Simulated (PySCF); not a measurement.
# C₄H₆F₂O: core binding energies at several levels of theory, part 2 of 4

PySCF 2.14.0. Atoms count from 0. The steps go on from the part before.

## Step 5: Core-electron binding energies: PBE0, X2C

Job settings and geometry (Å):

```
{"job": {"kind": "xps", "xc": "PBE0"}, "charge": 0, "multiplicity": 1}
F      1.615316    -1.074056    -0.590628
C      1.348104     0.213816    -0.902108
F      2.306095     0.985010    -0.339668
C     -0.002879     0.617333    -0.355793
C     -0.323167     0.119711     1.058270
C     -1.352485    -0.757096     0.336083
O     -1.037370    -0.167354    -0.929345
H      1.395066     0.319311    -2.000468
H     -0.135066     1.699520    -0.537560
H     -0.743705     0.884384     1.723068
H      0.492500    -0.408603     1.568007
H     -1.139795    -1.839455     0.349728
H     -2.407796    -0.596282     0.614077
```

With the program's defaults for keys left out, this is: delta-SCF UKS PBE0, pcX-2 on the ionised atom, pcseg-1 elsewhere, spin-free X2C.

The program printed:

```text
ground state, core basis on atom 0 (F), 159 functions
  cycle   1  E = -430.59719235  |g| = 8.02e-01
  cycle   2  E = -430.45750502  |g| = 1.22e+00
  cycle   3  E = -430.70859119  |g| = 7.16e-02
  cycle   4  E = -430.70922429  |g| = 4.42e-02
  cycle   5  E = -430.70958040  |g| = 8.21e-03
  cycle   6  E = -430.70958907  |g| = 2.90e-03
  cycle   7  E = -430.70959272  |g| = 2.50e-04
  E(ground) = -430.70964973 Eh
hole in F 1s of atom 0
  cycle   1  E = -404.36990507  |g| = 2.60e+00
  cycle   2  E = -404.39726426  |g| = 2.06e+00
  cycle   3  E = -405.22571725  |g| = 3.61e-01
  cycle   4  E = -405.24197030  |g| = 2.64e-01
  cycle   5  E = -405.26516030  |g| = 2.74e-02
  cycle   6  E = -405.26537156  |g| = 1.17e-02
  cycle   7  E = -405.26543272  |g| = 1.61e-03
  cycle   8  E = -405.26543416  |g| = 6.53e-04
  cycle   9  E = -405.26543378  |g| = 3.92e-04
  E(ion) = -405.26514596 Eh   <S^2> = 0.7555   hole on atom = 1.000   binding energy = 692.380 eV
ground state, core basis on atom 1 (C), 159 functions
  cycle   1  E = -430.66666930  |g| = 9.57e-02
  cycle   2  E = -430.66567753  |g| = 1.10e-01
  cycle   3  E = -430.66756372  |g| = 1.50e-02
  cycle   4  E = -430.66759692  |g| = 3.54e-03
  cycle   5  E = -430.66759953  |g| = 4.96e-04
  E(ground) = -430.66749037 Eh
hole in C 1s of atom 1
  cycle   1  E = -419.28808999  |g| = 1.51e+00
  cycle   2  E = -416.49764085  |g| = 2.61e+00
  cycle   3  E = -419.59850309  |g| = 7.11e-01
  cycle   4  E = -419.77593923  |g| = 3.50e-01
  cycle   5  E = -419.81689700  |g| = 1.09e-01
  cycle   6  E = -419.82065116  |g| = 4.08e-02
  cycle   7  E = -419.82135681  |g| = 7.65e-03
  cycle   8  E = -419.82137477  |g| = 4.18e-03
  cycle   9  E = -419.82138316  |g| = 1.22e-03
  cycle  10  E = -419.82138592  |g| = 7.37e-04
  cycle  11  E = -419.82138474  |g| = 3.61e-04
  E(ion) = -419.82122180 Eh   <S^2> = 0.7656   hole on atom = 1.000   binding energy = 295.142 eV
ground state, core basis on atom 2 (F), 159 functions
  cycle   1  E = -430.70969784  |g| = 1.11e-01
  cycle   2  E = -430.70952218  |g| = 5.01e-02
  cycle   3  E = -430.70957644  |g| = 4.68e-02
  cycle   4  E = -430.70988373  |g| = 1.38e-03
  cycle   5  E = -430.70988442  |g| = 5.75e-04
  cycle   6  E = -430.70988438  |g| = 8.40e-05
  E(ground) = -430.71005601 Eh
hole in F 1s of atom 2
  cycle   1  E = -404.36733439  |g| = 2.60e+00
  cycle   2  E = -404.05117502  |g| = 2.24e+00
  cycle   3  E = -405.08002691  |g| = 6.79e-01
  cycle   4  E = -405.20495442  |g| = 3.93e-01
  cycle   5  E = -405.26007833  |g| = 7.31e-02
  cycle   6  E = -405.26182941  |g| = 2.62e-02
  cycle   7  E = -405.26212252  |g| = 5.05e-03
  cycle   8  E = -405.26213130  |g| = 2.15e-03
  cycle   9  E = -405.26213306  |g| = 6.56e-04
  cycle  10  E = -405.26213231  |g| = 1.90e-04
  E(ion) = -405.26219910 Eh   <S^2> = 0.7556   hole on atom = 1.000   binding energy = 692.471 eV
ground state, core basis on atom 3 (C), 159 functions
  cycle   1  E = -430.66387941  |g| = 8.76e-02
  cycle   2  E = -430.66317583  |g| = 9.37e-02
  cycle   3  E = -430.66455070  |g| = 1.71e-02
  cycle   4  E = -430.66459905  |g| = 2.82e-03
  cycle   5  E = -430.66460029  |g| = 5.07e-04
  cycle   6  E = -430.66459978  |g| = 1.34e-04
  E(ground) = -430.66472933 Eh
hole in C 1s of atom 3
  cycle   1  E = -419.37333757  |g| = 1.52e+00
  cycle   2  E = -418.69350530  |g| = 1.90e+00
  cycle   3  E = -419.87298596  |g| = 3.80e-01
  cycle   4  E = -419.90970306  |g| = 2.15e-01
  cycle   5  E = -419.92579678  |g| = 3.58e-02
  cycle   6  E = -419.92629688  |g| = 1.13e-02
  cycle   7  E = -419.92634659  |g| = 3.72e-03
  cycle   8  E = -419.92635609  |g| = 1.74e-03
  cycle   9  E = -419.92636047  |g| = 7.87e-04
  cycle  10  E = -419.92636065  |g| = 2.19e-04
  E(ion) = -419.92649018 Eh   <S^2> = 0.7668   hole on atom = 1.000   binding energy = 292.202 eV
ground state, core basis on atom 4 (C), 159 functions
  cycle   1  E = -430.66091771  |g| = 6.07e-02
  cycle   2  E = -430.66088882  |g| = 2.43e-02
  cycle   3  E = -430.66093730  |g| = 1.97e-02
  cycle   4  E = -430.66102043  |g| = 2.32e-03
  cycle   5  E = -430.66102066  |g| = 2.22e-04
  E(ground) = -430.66102732 Eh
hole in C 1s of atom 4
  cycle   1  E = -419.42248357  |g| = 1.52e+00
  cycle   2  E = -419.01265508  |g| = 1.65e+00
  cycle   3  E = -419.94483059  |g| = 2.75e-01
  cycle   4  E = -419.96988355  |g| = 1.19e-01
  cycle   5  E = -419.97480080  |g| = 3.19e-02
  cycle   6  E = -419.97518416  |g| = 6.61e-03
  cycle   7  E = -419.97520725  |g| = 2.34e-03
  cycle   8  E = -419.97521275  |g| = 1.23e-03
  cycle   9  E = -419.97521349  |g| = 6.24e-04
  cycle  10  E = -419.97521395  |g| = 1.71e-04
  E(ion) = -419.97530663 Eh   <S^2> = 0.7638   hole on atom = 1.000   binding energy = 290.773 eV
ground state, core basis on atom 5 (C), 159 functions
  cycle   1  E = -430.66272929  |g| = 6.01e-02
  cycle   2  E = -430.66271299  |g| = 2.18e-02
  cycle   3  E = -430.66274178  |g| = 1.86e-02
  cycle   4  E = -430.66281479  |g| = 2.41e-03
  cycle   5  E = -430.66281704  |g| = 3.29e-04
  E(ground) = -430.66293790 Eh
hole in C 1s of atom 5
  cycle   1  E = -419.38462267  |g| = 1.51e+00
  cycle   2  E = -418.84667920  |g| = 1.77e+00
  cycle   3  E = -419.88572346  |g| = 3.58e-01
  cycle   4  E = -419.91784668  |g| = 2.08e-01
  cycle   5  E = -419.93356964  |g| = 3.21e-02
  cycle   6  E = -419.93398757  |g| = 8.61e-03
  cycle   7  E = -419.93402524  |g| = 3.52e-03
  cycle   8  E = -419.93403512  |g| = 1.80e-03
  cycle   9  E = -419.93403825  |g| = 9.40e-04
  cycle  10  E = -419.93403867  |g| = 2.25e-04
  E(ion) = -419.93418744 Eh   <S^2> = 0.7673   hole on atom = 1.000   binding energy = 291.944 eV
ground state, core basis on atom 6 (O), 159 functions
  cycle   1  E = -430.68957915  |g| = 9.17e-02
  cycle   2  E = -430.68943412  |g| = 4.12e-02
  cycle   3  E = -430.68942839  |g| = 4.23e-02
  cycle   4  E = -430.68972982  |g| = 3.22e-03
  cycle   5  E = -430.68973225  |g| = 4.37e-04
  E(ground) = -430.68983140 Eh
hole in O 1s of atom 6
  cycle   1  E = -410.10542025  |g| = 2.24e+00
  cycle   2  E = -409.74275670  |g| = 2.16e+00
  cycle   3  E = -410.88688224  |g| = 3.55e-01
  cycle   4  E = -410.91867812  |g| = 1.33e-01
  cycle   5  E = -410.92424258  |g| = 4.39e-02
  cycle   6  E = -410.92483079  |g| = 8.28e-03
  cycle   7  E = -410.92486059  |g| = 2.32e-03
  cycle   8  E = -410.92486259  |g| = 8.66e-04
  cycle   9  E = -410.92486390  |g| = 4.83e-04
  E(ion) = -410.92496753 Eh   <S^2> = 0.7595   hole on atom = 1.000   binding energy = 537.829 eV
```

Wall time 73 s (1 thread of Arm Neoverse V1, shared host); peak memory 0.71 GiB.

Binding energies by hole, beside the orbital energy of the ground state; the difference holds orbital relaxation and, for a density functional, its self-interaction error:

```
     hole  stands for              environment  ΔSCF (eV)  −ε (eV)   ⟨S²⟩
F1s on F0          F0  fluorine of a CF2 group     692.38    675.0  0.755
C1s on C1          C1     sp3 CH bonded to 2 F     295.14    282.7  0.766
F1s on F2          F2  fluorine of a CF2 group     692.47    675.0  0.756
C1s on C3          C3       sp3 CH bonded to O     292.20    280.3  0.767
C1s on C4          C4        sp3 CH2 in a ring     290.77    278.8  0.764
C1s on C5          C5      sp3 CH2 bonded to O     291.94    279.9  0.767
O1s on O6          O6             ether oxygen     537.83    523.3  0.759
```

## Step 6: X-ray photoelectron lines: PBE, X2C

Same as in step 5 but for these lines:

```diff
@@ -1,2 +1,2 @@
-{"job": {"kind": "xps", "xc": "PBE0"}, "charge": 0, "multiplicity": 1}
+{"job": {"kind": "xps", "xc": "PBE"}, "charge": 0, "multiplicity": 1}
 F      1.615316    -1.074056    -0.590628
```

Method: delta-SCF UKS PBE, pcX-2 on the ionised atom, pcseg-1 elsewhere, spin-free X2C.

The program printed:

```text
ground state, core basis on atom 0 (F), 159 functions
  cycle   1  E = -430.57646008  |g| = 8.31e-01
  cycle   2  E = -430.19984315  |g| = 1.68e+00
  cycle   3  E = -430.69270257  |g| = 1.63e-01
  cycle   4  E = -430.69702445  |g| = 8.53e-02
  cycle   5  E = -430.69830682  |g| = 1.85e-02
  cycle   6  E = -430.69836063  |g| = 8.34e-03
  cycle   7  E = -430.69837384  |g| = 9.26e-04
  cycle   8  E = -430.69837430  |g| = 3.28e-04
  E(ground) = -430.69844553 Eh
hole in F 1s of atom 0
  cycle   1  E = -404.36625223  |g| = 2.61e+00
  cycle   2  E = -402.62079156  |g| = 2.83e+00
  cycle   3  E = -404.56467019  |g| = 1.26e+00
  cycle   4  E = -405.18574879  |g| = 4.90e-01
  cycle   5  E = -405.24082647  |g| = 2.53e-01
  cycle   6  E = -405.26328592  |g| = 7.76e-02
  cycle   7  E = -405.26544871  |g| = 2.67e-02
  cycle   8  E = -405.26566687  |g| = 5.58e-03
  cycle   9  E = -405.26567816  |g| = 2.08e-03
  cycle  10  E = -405.26567919  |g| = 2.09e-04
  E(ion) = -405.26527372 Eh   <S^2> = 0.7544   hole on atom = 1.000   binding energy = 692.072 eV
ground state, core basis on atom 1 (C), 159 functions
  cycle   1  E = -430.65530080  |g| = 1.05e-01
  cycle   2  E = -430.65270028  |g| = 1.48e-01
  cycle   3  E = -430.65612764  |g| = 2.88e-02
  cycle   4  E = -430.65625030  |g| = 8.90e-03
  cycle   5  E = -430.65626326  |g| = 1.33e-03
  cycle   6  E = -430.65626315  |g| = 4.41e-04
  E(ground) = -430.65612797 Eh
hole in C 1s of atom 1
  cycle   1  E = -419.29786137  |g| = 1.52e+00
  cycle   2  E = -411.70961266  |g| = 3.71e+00
  cycle   3  E = -419.15606661  |g| = 1.29e+00
  cycle   4  E = -419.70288699  |g| = 5.93e-01
  cycle   5  E = -419.81867949  |g| = 2.04e-01
  cycle   6  E = -419.82945886  |g| = 1.07e-01
  cycle   7  E = -419.83384942  |g| = 3.06e-02
  cycle   8  E = -419.83414872  |g| = 8.06e-03
  cycle   9  E = -419.83417446  |g| = 2.36e-03
  cycle  10  E = -419.83417624  |g| = 1.17e-03
  cycle  11  E = -419.83417736  |g| = 3.40e-04
  E(ion) = -419.83396735 Eh   <S^2> = 0.7622   hole on atom = 1.000   binding energy = 294.486 eV
ground state, core basis on atom 2 (F), 159 functions
  cycle   1  E = -430.69846671  |g| = 1.39e-01
  cycle   2  E = -430.69769563  |g| = 8.48e-02
  cycle   3  E = -430.69757419  |g| = 9.01e-02
  cycle   4  E = -430.69874119  |g| = 4.26e-03
  cycle   5  E = -430.69874575  |g| = 1.53e-03
  cycle   6  E = -430.69874465  |g| = 2.47e-04
  E(ground) = -430.69893122 Eh
hole in F 1s of atom 2
  cycle   1  E = -404.36408536  |g| = 2.61e+00
  cycle   2  E = -402.39393945  |g| = 2.88e+00
  cycle   3  E = -404.39605640  |g| = 1.40e+00
  cycle   4  E = -405.19590819  |g| = 4.53e-01
  cycle   5  E = -405.23766420  |g| = 2.58e-01
  cycle   6  E = -405.26105035  |g| = 7.09e-02
  cycle   7  E = -405.26298372  |g| = 1.68e-02
  cycle   8  E = -405.26308407  |g| = 5.64e-03
  cycle   9  E = -405.26309409  |g| = 2.35e-03
  cycle  10  E = -405.26309508  |g| = 2.72e-04
  E(ion) = -405.26313533 Eh   <S^2> = 0.7546   hole on atom = 1.000   binding energy = 692.143 eV
ground state, core basis on atom 3 (C), 159 functions
  cycle   1  E = -430.65223733  |g| = 9.22e-02
  cycle   2  E = -430.65072941  |g| = 1.11e-01
  cycle   3  E = -430.65261008  |g| = 3.54e-02
  cycle   4  E = -430.65281434  |g| = 6.92e-03
  cycle   5  E = -430.65282349  |g| = 1.38e-03
  cycle   6  E = -430.65282270  |g| = 4.75e-04
  E(ground) = -430.65295400 Eh
hole in C 1s of atom 3
  cycle   1  E = -419.37816503  |g| = 1.53e+00
  cycle   2  E = -417.77514338  |g| = 2.47e+00
  cycle   3  E = -419.83111399  |g| = 5.23e-01
  cycle   4  E = -419.87502982  |g| = 4.02e-01
  cycle   5  E = -419.92963672  |g| = 8.32e-02
  cycle   6  E = -419.93208571  |g| = 3.49e-02
  cycle   7  E = -419.93249714  |g| = 7.30e-03
  cycle   8  E = -419.93251565  |g| = 2.38e-03
  cycle   9  E = -419.93251811  |g| = 6.78e-04
  cycle  10  E = -419.93251783  |g| = 3.38e-04
  E(ion) = -419.93265288 Eh   <S^2> = 0.7631   hole on atom = 1.000   binding energy = 291.714 eV
ground state, core basis on atom 4 (C), 159 functions
  cycle   1  E = -430.64980821  |g| = 7.50e-02
  cycle   2  E = -430.64960672  |g| = 3.86e-02
  cycle   3  E = -430.64959466  |g| = 3.97e-02
  cycle   4  E = -430.64992929  |g| = 5.93e-03
  cycle   5  E = -430.64993787  |g| = 8.04e-04
  cycle   6  E = -430.64993490  |g| = 3.68e-04
  E(ground) = -430.64988444 Eh
hole in C 1s of atom 4
  cycle   1  E = -419.42499618  |g| = 1.53e+00
  cycle   2  E = -418.33112041  |g| = 2.13e+00
  cycle   3  E = -419.91817317  |g| = 3.85e-01
  cycle   4  E = -419.95315451  |g| = 2.63e-01
  cycle   5  E = -419.97654396  |g| = 7.88e-02
  cycle   6  E = -419.97887425  |g| = 1.57e-02
  cycle   7  E = -419.97897453  |g| = 3.96e-03
  cycle   8  E = -419.97897923  |g| = 2.28e-03
  cycle   9  E = -419.97898120  |g| = 5.37e-04
  cycle  10  E = -419.97898160  |g| = 2.30e-04
  E(ion) = -419.97904159 Eh   <S^2> = 0.7611   hole on atom = 1.000   binding energy = 290.368 eV
ground state, core basis on atom 5 (C), 159 functions
  cycle   1  E = -430.65154837  |g| = 7.45e-02
  cycle   2  E = -430.65137800  |g| = 3.61e-02
  cycle   3  E = -430.65132904  |g| = 3.96e-02
  cycle   4  E = -430.65165233  |g| = 6.89e-03
  cycle   5  E = -430.65166140  |g| = 8.58e-04
  cycle   6  E = -430.65166106  |g| = 1.73e-04
  E(ground) = -430.65177068 Eh
hole in C 1s of atom 5
  cycle   1  E = -419.38873849  |g| = 1.52e+00
  cycle   2  E = -416.06541520  |g| = 2.80e+00
  cycle   3  E = -419.49448393  |g| = 1.04e+00
  cycle   4  E = -419.83040342  |g| = 5.36e-01
  cycle   5  E = -419.92416441  |g| = 2.00e-01
  cycle   6  E = -419.93717753  |g| = 7.27e-02
  cycle   7  E = -419.93885379  |g| = 2.10e-02
  cycle   8  E = -419.93900752  |g| = 4.79e-03
  cycle   9  E = -419.93901742  |g| = 1.37e-03
  cycle  10  E = -419.93901858  |g| = 7.31e-04
  cycle  11  E = -419.93901938  |g| = 2.43e-04
  E(ion) = -419.93916299 Eh   <S^2> = 0.7634   hole on atom = 1.000   binding energy = 291.505 eV
ground state, core basis on atom 6 (O), 159 functions
  cycle   1  E = -430.67810958  |g| = 1.14e-01
  cycle   2  E = -430.67756731  |g| = 6.41e-02
  cycle   3  E = -430.67710315  |g| = 8.31e-02
  cycle   4  E = -430.67827801  |g| = 6.69e-03
  cycle   5  E = -430.67828820  |g| = 1.04e-03
  cycle   6  E = -430.67828797  |g| = 2.47e-04
  E(ground) = -430.67836853 Eh
hole in O 1s of atom 6
  cycle   1  E = -410.10380166  |g| = 2.25e+00
  cycle   2  E = -408.95380567  |g| = 2.67e+00
  cycle   3  E = -410.78868773  |g| = 6.22e-01
  cycle   4  E = -410.84329245  |g| = 4.85e-01
  cycle   5  E = -410.91844870  |g| = 1.26e-01
  cycle   6  E = -410.92336786  |g| = 3.29e-02
  cycle   7  E = -410.92378324  |g| = 9.13e-03
  cycle   8  E = -410.92380850  |g| = 3.79e-03
  cycle   9  E = -410.92381429  |g| = 7.03e-04
  cycle  10  E = -410.92381400  |g| = 2.65e-04
  E(ion) = -410.92389725 Eh   <S^2> = 0.7576   hole on atom = 1.000   binding energy = 537.547 eV
```

Wall time 38 s (1 thread of Arm Neoverse V1, shared host); peak memory 0.66 GiB.

Binding energies by hole, beside the orbital energy of the ground state; the difference holds orbital relaxation and, for a density functional, its self-interaction error:

```
     hole  stands for              environment  ΔSCF (eV)  −ε (eV)   ⟨S²⟩
F1s on F0          F0  fluorine of a CF2 group     692.07    660.9  0.754
C1s on C1          C1     sp3 CH bonded to 2 F     294.49    273.2  0.762
F1s on F2          F2  fluorine of a CF2 group     692.14    661.0  0.755
C1s on C3          C3       sp3 CH bonded to O     291.71    270.9  0.763
C1s on C4          C4        sp3 CH2 in a ring     290.37    269.6  0.761
C1s on C5          C5      sp3 CH2 bonded to O     291.50    270.6  0.763
O1s on O6          O6             ether oxygen     537.55    510.9  0.758
```

[end of part 2 of 4]
